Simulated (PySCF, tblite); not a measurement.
# C3H3F: metal-cation adducts

Aim: compute the metal-cation adducts of C3H3F (`C#CCF`).

Computed with tblite 0.8.0 and PySCF 2.14.0 and routines of our own; the level stands in each step. Atoms count from 0.

## Step 1: The system as given

7 atoms, charge 0, multiplicity 1; geometry from: start built from the parent or by distance geometry.

## Step 2: Relaxing the molecule with GFN2-xTB

The job: settings as JSON, then the geometry in Å.

```
{"job": {"kind": "relax", "xc": "GFN2-xTB", "basis": "xTB"}, "charge": 0, "multiplicity": 1}
C      1.633900    -0.249400    -0.413100
C      0.479400    -0.064700    -0.022100
C     -0.874600     0.105600     0.489500
F     -1.506800     1.077300    -0.333700
H      2.604900    -0.413400    -0.763200
H     -0.918100     0.402600     1.542000
H     -1.412200    -0.848200     0.346100
```

Run with:

```
$ OMP_NUM_THREADS=1 python redox_run.py task.json out
```

One launch serves the whole session: the jobs run in the order shown.

The program printed:

```text
step      E/eV     max force
  0    -342.71378    3.874
  1    -342.45147   10.939
  2    -342.82634    0.717
  3    -342.84051    0.459
  4    -342.85372    0.266
  5    -342.85552    0.157
  6    -342.85767    0.099
  7    -342.85825    0.096
  8    -342.85854    0.060
  9    -342.85872    0.056
 10    -342.85902    0.076
 11    -342.85934    0.077
 12    -342.85963    0.060
 13    -342.85986    0.063
 14    -342.86009    0.061
 15    -342.86029    0.065
 16    -342.86039    0.036
 17    -342.86041    0.009
```

Step by step: (the energy doesn't fall at every step)

```tsv
step	energy from step 0 (eV)	largest force (eV/Å)
0	0.0000	3.8741
1	0.2623	10.9387
2	-0.1126	0.7173
3	-0.1267	0.4594
4	-0.1399	0.2657
5	-0.1417	0.1571
6	-0.1439	0.0993
7	-0.1445	0.0959
8	-0.1448	0.0597
9	-0.1449	0.0557
10	-0.1452	0.0763
11	-0.1456	0.0773
12	-0.1458	0.0601
13	-0.1461	0.0633
14	-0.1463	0.0610
15	-0.1465	0.0649
16	-0.1466	0.0359
17	-0.1466	0.0091
```

Close pairs (by a distance rule), those that changed most:

```tsv
bond	before (Å)	after (Å)	change (Å)
C2–F3	1.422	1.377	-0.045
C0–C1	1.233	1.196	-0.036
C1–C2	1.457	1.449	-0.009
C2–H6	1.104	1.097	-0.007
C0–H4	1.045	1.049	+0.004
C2–H5	1.094	1.097	+0.003
```

The end geometry stands in the next job.

## Step 3: Infrared spectrum with GFN2-xTB

The job: settings as JSON, then the geometry in Å.

```
{"job": {"kind": "ir", "xc": "GFN2-xTB", "basis": "xTB"}, "charge": 0, "multiplicity": 1}
C      1.611954    -0.246684    -0.408620
C      0.495330    -0.111340    -0.001111
C     -0.865599     0.090401     0.453094
F     -1.502341     1.059315    -0.290130
H      2.595458    -0.378973    -0.748626
H     -0.878106     0.428877     1.496707
H     -1.450030    -0.831787     0.344122
```

The program printed:

```text
mode    cm-1     km/mol
  1     190.4      3.17
  2     280.0      0.76
  3     506.6      6.77
  4     641.3     25.52
  5     684.0     14.64
  6     956.0     28.89
  7     961.9      1.14
  8    1034.0     71.63
  9    1190.1      5.41
 10    1298.0      9.91
 11    1405.8      1.88
 12    2291.7      1.22
 13    2912.0     19.95
 14    2921.8     23.70
 15    3398.9      8.86
ZPE 123.649  H(298)-E 137.906  G(298)-E 53.997 kJ/mol  S 281.43 J/(mol K)
```

Which atoms move in the most intense modes:

```tsv
cm⁻¹	km/mol	atoms
641	25.5	H4 83 %, C0 12 %
684	14.6	H4 80 %, C0 13 %
956	28.9	C2 51 %, F3 15 %, C0 15 %
1034	71.6	C2 52 %, F3 24 %
1298	9.9	H5 38 %, H6 38 %, C2 22 %
2912	19.9	H6 47 %, H5 45 %
2922	23.7	H5 49 %, H6 47 %
3399	8.9	H4 86 %, C0 13 %
```

## Step 4: Geometry optimisation at PBE0-D3(BJ)/def2-SVP

Settings changed since step 3:

```diff
@@ -1,2 +1,2 @@
-{"job": {"kind": "ir", "xc": "GFN2-xTB", "basis": "xTB"}, "charge": 0, "multiplicity": 1}
+{"job": {"xc": "PBE0", "basis": "def2-SVP", "d3": "d3bj", "grid": 1, "kind": "geom"}, "charge": 0, "multiplicity": 1}
 C      1.611954    -0.246684    -0.408620
```

The program printed:

```text
step   0  E = -215.47550605  max force = 0.021663
step   1  E = -215.47689777  max force = 0.003665
step   2  E = -215.47692283  max force = 0.000278
step   3  E = -215.47694694  max force = 0.002500
step   4  E = -215.47680263  max force = 0.007710
step   5  E = -215.47690718  max force = 0.004613
step   6  E = -215.47695099  max force = 0.003090
step   7  E = -215.47695939  max force = 0.001103
step   8  E = -215.47696347  max force = 0.000241
optimisation converged
```

Run time: 11 s. Hardware: 1 thread of Arm Neoverse V1, shared host.

The steps of the relaxation: (the energy doesn't fall at every step)

```tsv
step	energy from step 0 (eV)	largest force component (eV/Å)
0	0.0000	1.1140
1	-0.0379	0.1885
2	-0.0386	0.0143
3	-0.0392	0.1286
4	-0.0353	0.3965
5	-0.0381	0.2372
6	-0.0393	0.1589
7	-0.0395	0.0567
8	-0.0397	0.0124
```

Close pairs (by a distance rule), those that changed most:

```tsv
bond	before (Å)	after (Å)	change (Å)
C0–H4	1.049	1.075	+0.026
C0–C1	1.196	1.210	+0.013
C1–C2	1.449	1.458	+0.009
C2–F3	1.377	1.369	-0.009
C2–H5	1.097	1.104	+0.007
C2–H6	1.097	1.104	+0.007
```

The final coordinates are the input of the step that follows.

```tsv
at the end point	value
point group (found at 0.08 Å tolerance)	Cs
rotational constants (GHz, main isotopes)	36.587, 4.580, 4.179
dipole moment (D)	1.70
```

## Step 5: Harmonic vibrations (C₃H₃F): PBE0-D3(BJ)/def2-SVP

The job: settings as JSON, then the geometry in Å.

```
{"job": {"xc": "PBE0", "basis": "def2-SVP", "d3": "d3bj", "grid": 2, "kind": "hessian"}, "charge": 0, "multiplicity": 1}
C      1.608680    -0.270040    -0.437899
C      0.480411    -0.089689    -0.040582
C     -0.876224     0.115588     0.453298
F     -1.487529     1.178397    -0.154692
H      2.611253    -0.430205    -0.789855
H     -0.850467     0.296287     1.542207
H     -1.478757    -0.791731     0.272731
```

The program printed:

```text
coarse grid: 6208 points
cycle   1  E = -215.3953355453  dE =  3.982e-01  |g| = 5.096e-01  |ddm| = 2.826e+00
cycle   2  E = -215.3685509944  dE =  2.678e-02  |g| = 6.608e-01  |ddm| = 1.099e+00
cycle   3  E = -215.4428162087  dE = -7.427e-02  |g| = 9.349e-02  |ddm| = 6.312e-01
cycle   4  E = -215.4441643007  dE = -1.348e-03  |g| = 5.740e-02  |ddm| = 1.111e-01
cycle   5  E = -215.4449533064  dE = -7.890e-04  |g| = 1.296e-02  |ddm| = 4.980e-02
cycle   6  E = -215.4449945882  dE = -4.128e-05  |g| = 2.186e-03  |ddm| = 1.397e-02
cycle   7  E = -215.4449958292  dE = -1.241e-06  |g| = 4.883e-04  |ddm| = 2.376e-03
final grid: 61344 points
cycle   8  E = -215.4769340283  dE = -1.385e-05  |g| = 5.044e-03  |ddm| = 1.438e-02
cycle   9  E = -215.4769316418  dE =  2.387e-06  |g| = 6.488e-03  |ddm| = 9.272e-03
cycle  10  E = -215.4769395343  dE = -7.892e-06  |g| = 9.083e-04  |ddm| = 5.263e-03
cycle  11  E = -215.4769396957  dE = -1.614e-07  |g| = 3.607e-04  |ddm| = 9.696e-04
cycle  12  E = -215.4769397277  dE = -3.197e-08  |g| = 8.243e-05  |ddm| = 3.396e-04
cycle  13  E = -215.4769397292  dE = -1.570e-09  |g| = 6.869e-06  |ddm| = 7.214e-05
cycle  14  E = -215.4769397293  dE = -9.152e-12  |g| = 2.704e-06  |ddm| = 9.680e-06
converged SCF energy = -215.4769397293

mode    cm-1
  1     214.4
  2     323.7
  3     564.1
  4     688.5
  5     746.9
  6     964.6
  7    1016.0
  8    1128.7
  9    1261.6
 10    1404.6
 11    1467.4
 12    2256.0
 13    3056.4
 14    3109.8
 15    3490.3
ZPE 129.753  H(298)-E 143.472  G(298)-E 60.545 kJ/mol  S 278.14 J/(mol K)
```

Run time: 52 s. Hardware: 1 thread of Arm Neoverse V1, shared host; peak memory 1.1 GiB.

Zero-point energy 129.75 kJ/mol (xTB gave 123.65).

## Step 6: Single point (C₃H₃F): wB97X-D3(BJ)/def2-TZVP

Geometry: PBE0-D3(BJ)/def2-SVP.

Settings changed since step 5:

```diff
@@ -1,2 +1,2 @@
-{"job": {"xc": "PBE0", "basis": "def2-SVP", "d3": "d3bj", "grid": 2, "kind": "hessian"}, "charge": 0, "multiplicity": 1}
+{"job": {"kind": "sp", "xc": "wB97X", "basis": "def2-TZVP", "d3": "d3bj", "grid": 2}, "charge": 0, "multiplicity": 1}
 C      1.608680    -0.270040    -0.437899
```

The program printed:

```text
coarse grid: 6208 points
cycle   1  E = -215.9677874446  dE =  4.989e-01  |g| = 5.658e-01  |ddm| = 2.495e+00
cycle   2  E = -215.9764990441  dE = -8.712e-03  |g| = 6.003e-01  |ddm| = 1.088e+00
cycle   3  E = -216.0291287992  dE = -5.263e-02  |g| = 5.760e-02  |ddm| = 6.777e-01
cycle   4  E = -216.0296663296  dE = -5.375e-04  |g| = 2.807e-02  |ddm| = 7.234e-02
cycle   5  E = -216.0298325683  dE = -1.662e-04  |g| = 9.725e-03  |ddm| = 3.359e-02
cycle   6  E = -216.0298531872  dE = -2.062e-05  |g| = 2.722e-03  |ddm| = 1.600e-02
cycle   7  E = -216.0298550697  dE = -1.882e-06  |g| = 3.466e-04  |ddm| = 4.632e-03
final grid: 61344 points
cycle   8  E = -216.0253100343  dE = -3.553e-05  |g| = 3.977e-03  |ddm| = 7.848e-02
cycle   9  E = -216.0253104199  dE = -3.856e-07  |g| = 3.621e-03  |ddm| = 1.042e-02
cycle  10  E = -216.0253120716  dE = -1.652e-06  |g| = 4.208e-04  |ddm| = 5.251e-03
cycle  11  E = -216.0253120974  dE = -2.582e-08  |g| = 1.439e-04  |ddm| = 4.916e-04
cycle  12  E = -216.0253121018  dE = -4.423e-09  |g| = 4.856e-05  |ddm| = 2.224e-04
converged SCF energy = -216.0253121018
```

Wall time 2.7 s (1 thread of Arm Neoverse V1, shared host).

## Step 7: Geometry optimisation with GFN2-xTB

This step treats C₃H₃CuF+, `C#CCF.[Cu+]`.

The job: settings as JSON, then the geometry in Å.

```
{"job": {"kind": "relax", "xc": "GFN2-xTB", "basis": "xTB"}, "charge": 1, "multiplicity": 1}
C      1.624900    -0.276200    -0.443200
C      0.469700    -0.081000    -0.063600
C     -0.858800     0.108000     0.456500
F     -1.490000     1.193000    -0.175300
H      2.608000    -0.434000    -0.778500
H     -0.861500     0.294600     1.533400
H     -1.478300    -0.785900     0.261700
Cu     1.055800    -0.694700    -2.464300
```

The program printed:

```text
step      E/eV     max force
  0    -436.35957    2.199
  1    -436.34414    4.413
  2    -436.43655    0.859
  3    -436.45981    0.754
  4    -436.52250    1.432
  5    -436.53891    0.747
  6    -436.55757    0.435
  7    -436.56444    0.613
  8    -436.58315    0.596
  9    -436.58946    0.315
 10    -436.59143    0.113
 11    -436.59245    0.134
 12    -436.59359    0.178
 13    -436.59530    0.147
 14    -436.59701    0.157
 15    -436.59896    0.137
 16    -436.60062    0.150
 17    -436.60185    0.103
 18    -436.60238    0.070
 19    -436.60265    0.062
 20    -436.60292    0.056
 21    -436.60313    0.041
 22    -436.60331    0.043
 23    -436.60350    0.052
 24    -436.60378    0.071
 25    -436.60426    0.083
 26    -436.60510    0.110
 27    -436.60654    0.147
 28    -436.60938    0.215
 29    -436.61581    0.420
 30    -436.62093    0.522
 31    -436.63608    0.456
 32    -436.64809    0.296
 33    -436.65405    0.238
 34    -436.65937    0.381
 35    -436.65981    0.482
 36    -436.67249    0.440
 37    -436.67953    0.350
 38    -436.69139    0.416
 39    -436.69845    0.364
 40    -436.70541    0.388
 41    -436.71340    0.593
 42    -436.72208    0.616
 43    -436.74212    0.607
 44    -436.76218    0.480
 45    -436.78619    0.856
 46    -436.79402    0.483
 47    -436.80274    0.290
 48    -436.80560    0.176
 49    -436.80780    0.109
 50    -436.81022    0.148
 51    -436.81183    0.135
 52    -436.81334    0.159
 53    -436.81480    0.115
 54    -436.81621    0.115
 55    -436.81783    0.146
 56    -436.81941    0.107
 57    -436.82055    0.086
 58    -436.82121    0.058
 59    -436.82160    0.051
 60    -436.82186    0.050
 61    -436.82201    0.032
 62    -436.82207    0.021
 63    -436.82209    0.019
 64    -436.82211    0.018
 65    -436.82212    0.015
 66    -436.82213    0.008
```

Relaxation path: (not every step is listed) (the energy doesn't fall at every step)

```tsv
step	energy from step 0 (eV)	largest force (eV/Å)
0	0.0000	2.1987
1	0.0154	4.4134
2	-0.0770	0.8587
3	-0.1002	0.7540
4	-0.1629	1.4320
5	-0.1793	0.7474
6	-0.1980	0.4351
7	-0.2049	0.6134
8	-0.2236	0.5958
13	-0.2357	0.1471
18	-0.2428	0.0702
23	-0.2439	0.0520
28	-0.2498	0.2150
33	-0.2945	0.2381
38	-0.3318	0.4158
43	-0.3825	0.6072
48	-0.4460	0.1758
53	-0.4552	0.1155
58	-0.4616	0.0580
61	-0.4624	0.0322
62	-0.4625	0.0210
63	-0.4625	0.0188
64	-0.4625	0.0179
65	-0.4625	0.0151
66	-0.4626	0.0081
```

Distances of close pairs at the start and the end, largest changes first:

```tsv
bond	before (Å)	after (Å)	change (Å)
F3–Cu7	3.909	2.240	-1.670
C1–Cu7	2.546	2.188	-0.358
C0–Cu7	2.141	2.217	+0.076
C0–C1	1.232	1.216	-0.016
C1–C2	1.439	1.454	+0.015
C0–H4	1.051	1.060	+0.010
C2–H6	1.105	1.095	-0.009
C2–F3	1.405	1.408	+0.002
```

The final coordinates are the input of the step that follows.

## Step 8: Harmonic vibrations with GFN2-xTB

The job: settings as JSON, then the geometry in Å.

```
{"job": {"kind": "ir", "xc": "GFN2-xTB", "basis": "xTB"}, "charge": 1, "multiplicity": 1}
C      1.674706    -0.546392    -0.460393
C      0.581369    -0.298588     0.009743
C     -0.774702     0.064906     0.388084
F     -1.363221     0.585207    -0.780064
H      2.680516    -0.854032    -0.594749
H     -0.799071     0.852710     1.148703
H     -1.368876    -0.801232     0.699041
Cu     0.439097     0.321108    -2.083607
```

The program printed:

```text
mode    cm-1     km/mol
  1     106.9      9.48
  2     152.4      2.19
  3     160.8      6.42
  4     238.1     30.84
  5     301.7      4.42
  6     568.9      9.58
  7     664.1     59.96
  8     725.5     43.98
  9     916.8     75.12
 10     939.1      1.68
 11     961.3     15.19
 12    1109.6      3.71
 13    1241.7      5.47
 14    1363.5     34.59
 15    2161.7     12.40
 16    2944.0     12.66
 17    2945.7     15.08
 18    3266.5    128.78
ZPE 124.221  H(298)-E 143.333  G(298)-E 43.797 kJ/mol  S 333.85 J/(mol K)
```

The strongest bands and the atoms that carry them (share of the mass-weighted mode):

```tsv
cm⁻¹	km/mol	atoms
238	30.8	F3 37 %, C0 32 %, C1 19 %
664	60.0	H4 80 %, C0 15 %
726	44.0	H4 87 %, C0 11 %
917	75.1	C2 55 %, F3 34 %
961	15.2	C2 45 %, C0 21 %, H5 10 %
1364	34.6	H6 46 %, H5 46 %
2946	15.1	H5 67 %, H6 28 %
3266	128.8	H4 87 %, C0 12 %
```

## Step 9: Optimising the geometry at PBE0-D3(BJ)/def2-SVP

This step treats C3H3CuF+, `C#CCF.[Cu+]`.

Settings changed since step 8:

```diff
@@ -1,2 +1,2 @@
-{"job": {"kind": "ir", "xc": "GFN2-xTB", "basis": "xTB"}, "charge": 1, "multiplicity": 1}
+{"job": {"xc": "PBE0", "basis": "def2-SVP", "d3": "d3bj", "grid": 1, "kind": "geom"}, "charge": 1, "multiplicity": 1}
 C      1.674706    -0.546392    -0.460393
```

The program printed:

```text
step   0  E = -1855.27802341  max force = 0.017599
step   1  E = -1855.27895583  max force = 0.015709
step   2  E = -1855.28006022  max force = 0.007972
step   3  E = -1855.28057493  max force = 0.002039
step   4  E = -1855.28065784  max force = 0.001068
step   5  E = -1855.28070547  max force = 0.001007
step   6  E = -1855.28074264  max force = 0.001112
step   7  E = -1855.28076798  max force = 0.000897
step   8  E = -1855.28078441  max force = 0.000856
step   9  E = -1855.28079708  max force = 0.000561
step  10  E = -1855.28080540  max force = 0.000626
step  11  E = -1855.28080754  max force = 0.000383
optimisation converged
```

Run time: 44 s. Hardware: 1 thread of Arm Neoverse V1, shared host.

Step by step:

```tsv
step	energy from step 0 (eV)	largest force component (eV/Å)
0	0.0000	0.9050
1	-0.0254	0.8078
2	-0.0554	0.4099
3	-0.0694	0.1048
4	-0.0717	0.0549
5	-0.0730	0.0518
6	-0.0740	0.0572
7	-0.0747	0.0461
8	-0.0751	0.0440
9	-0.0755	0.0288
10	-0.0757	0.0322
11	-0.0758	0.0197
```

Close pairs (by a distance rule), those that changed most:

```tsv
bond	before (Å)	after (Å)	change (Å)
F3–Cu7	2.240	2.371	+0.131
C1–Cu7	2.188	2.062	-0.126
C0–Cu7	2.217	2.139	-0.077
C0–H4	1.060	1.084	+0.024
C1–C2	1.454	1.469	+0.015
C0–C1	1.216	1.230	+0.014
C2–F3	1.408	1.394	-0.014
C2–H5	1.095	1.101	+0.006
```

The next job starts from the end point, and lists it.

```tsv
at the end point	value
point group (found at 0.08 Å tolerance)	Cs
rotational constants (GHz, main isotopes)	5.720, 3.446, 2.181
```

## Step 10: Harmonic vibrations (C3H3CuF+): PBE0-D3(BJ)/def2-SVP

The job: settings as JSON, then the geometry in Å.

```
{"job": {"xc": "PBE0", "basis": "def2-SVP", "d3": "d3bj", "grid": 2, "kind": "hessian"}, "charge": 1, "multiplicity": 1}
C      1.722830    -0.437475    -0.365979
C      0.574841    -0.150789    -0.031012
C     -0.808394     0.190778     0.326752
F     -1.532730     0.143307    -0.863082
H      2.776209    -0.674298    -0.461652
H     -0.872022     1.205957     0.748410
H     -1.228845    -0.538275     1.036680
Cu     0.428851    -0.421446    -2.069635
```

The program printed:

```text
coarse grid: 35696 points
cycle   1  E = -1854.7378722965  dE =  9.216e-01  |g| = 1.928e+00  |ddm| = 3.427e+00
cycle   2  E = -1854.0336308249  dE =  7.042e-01  |g| = 2.506e+00  |ddm| = 3.427e+00
cycle   3  E = -1855.2744297950  dE = -1.241e+00  |g| = 1.578e-01  |ddm| = 2.475e+00
cycle   4  E = -1855.2767544772  dE = -2.325e-03  |g| = 1.299e-01  |ddm| = 2.524e-01
cycle   5  E = -1855.2802434790  dE = -3.489e-03  |g| = 4.688e-02  |ddm| = 1.342e-01
cycle   6  E = -1855.2807603414  dE = -5.169e-04  |g| = 1.378e-02  |ddm| = 4.503e-02
cycle   7  E = -1855.2808017799  dE = -4.144e-05  |g| = 5.195e-03  |ddm| = 1.405e-02
cycle   8  E = -1855.2808058558  dE = -4.076e-06  |g| = 3.057e-03  |ddm| = 4.697e-03
final grid: 74384 points
cycle   9  E = -1855.2807579243  dE =  4.337e-06  |g| = 6.351e-03  |ddm| = 7.620e-03
cycle  10  E = -1855.2807361788  dE =  2.175e-05  |g| = 1.387e-02  |ddm| = 1.492e-02
cycle  11  E = -1855.2807639488  dE = -2.777e-05  |g| = 4.380e-04  |ddm| = 1.000e-02
cycle  12  E = -1855.2807639858  dE = -3.702e-08  |g| = 7.985e-05  |ddm| = 3.608e-04
cycle  13  E = -1855.2807639875  dE = -1.726e-09  |g| = 4.091e-05  |ddm| = 1.531e-04
cycle  14  E = -1855.2807639880  dE = -4.925e-10  |g| = 2.121e-05  |ddm| = 7.929e-05
cycle  15  E = -1855.2807639882  dE = -1.269e-10  |g| = 3.109e-06  |ddm| = 2.655e-05
cycle  16  E = -1855.2807639882  dE = -5.912e-12  |g| = 7.874e-07  |ddm| = 5.637e-06
converged SCF energy = -1855.2807639882

mode    cm-1
  1      94.8
  2     127.8
  3     278.0
  4     297.2
  5     309.1
  6     601.7
  7     691.8
  8     771.0
  9     936.7
 10    1007.5
 11    1044.3
 12    1220.6
 13    1368.5
 14    1458.5
 15    2141.9
 16    3102.8
 17    3176.6
 18    3393.7
ZPE 131.724  H(298)-E 150.079  G(298)-E 52.126 kJ/mol  S 328.54 J/(mol K)
```

It took 1.7 min on 1 thread of Arm Neoverse V1, shared host; peak memory 1.5 GiB.

Zero-point energy 131.72 kJ/mol (xTB gave 124.22).

## Step 11: Single point (C3H3CuF+): wB97X-D3(BJ)/def2-TZVP

Geometry: PBE0-D3(BJ)/def2-SVP.

Settings changed since step 10:

```diff
@@ -1,2 +1,2 @@
-{"job": {"xc": "PBE0", "basis": "def2-SVP", "d3": "d3bj", "grid": 2, "kind": "hessian"}, "charge": 1, "multiplicity": 1}
+{"job": {"kind": "sp", "xc": "wB97X", "basis": "def2-TZVP", "d3": "d3bj", "grid": 2}, "charge": 1, "multiplicity": 1}
 C      1.722830    -0.437475    -0.365979
```

The program printed:

```text
coarse grid: 35696 points
cycle   1  E = -1855.7456908155  dE =  1.014e+00  |g| = 2.435e+00  |ddm| = 3.030e+00
cycle   2  E = -1854.9201887119  dE =  8.255e-01  |g| = 4.262e+00  |ddm| = 2.518e+00
cycle   3  E = -1856.2584813788  dE = -1.338e+00  |g| = 3.313e-01  |ddm| = 1.231e+00
cycle   4  E = -1856.2704106554  dE = -1.193e-02  |g| = 5.359e-02  |ddm| = 2.879e-01
cycle   5  E = -1856.2709571242  dE = -5.465e-04  |g| = 2.709e-02  |ddm| = 6.611e-02
cycle   6  E = -1856.2711348762  dE = -1.778e-04  |g| = 8.244e-03  |ddm| = 3.855e-02
cycle   7  E = -1856.2711671033  dE = -3.223e-05  |g| = 4.591e-03  |ddm| = 1.642e-02
cycle   8  E = -1856.2711782345  dE = -1.113e-05  |g| = 1.818e-03  |ddm| = 1.087e-02
cycle   9  E = -1856.2711804805  dE = -2.246e-06  |g| = 8.096e-04  |ddm| = 5.494e-03
final grid: 74384 points
cycle  10  E = -1856.2711671267  dE = -6.783e-07  |g| = 8.231e-04  |ddm| = 3.393e-03
cycle  11  E = -1856.2711672320  dE = -1.053e-07  |g| = 1.033e-03  |ddm| = 1.938e-03
cycle  12  E = -1856.2711674668  dE = -2.348e-07  |g| = 2.232e-04  |ddm| = 9.156e-04
cycle  13  E = -1856.2711675097  dE = -4.292e-08  |g| = 2.551e-04  |ddm| = 4.705e-04
cycle  14  E = -1856.2711675521  dE = -4.238e-08  |g| = 5.456e-05  |ddm| = 7.964e-04
cycle  15  E = -1856.2711675551  dE = -3.041e-09  |g| = 2.121e-05  |ddm| = 2.099e-04
converged SCF energy = -1856.2711675551
```

It took 11 s on 1 thread of Arm Neoverse V1, shared host; peak memory 0.78 GiB.

[end of part 1 of 4]
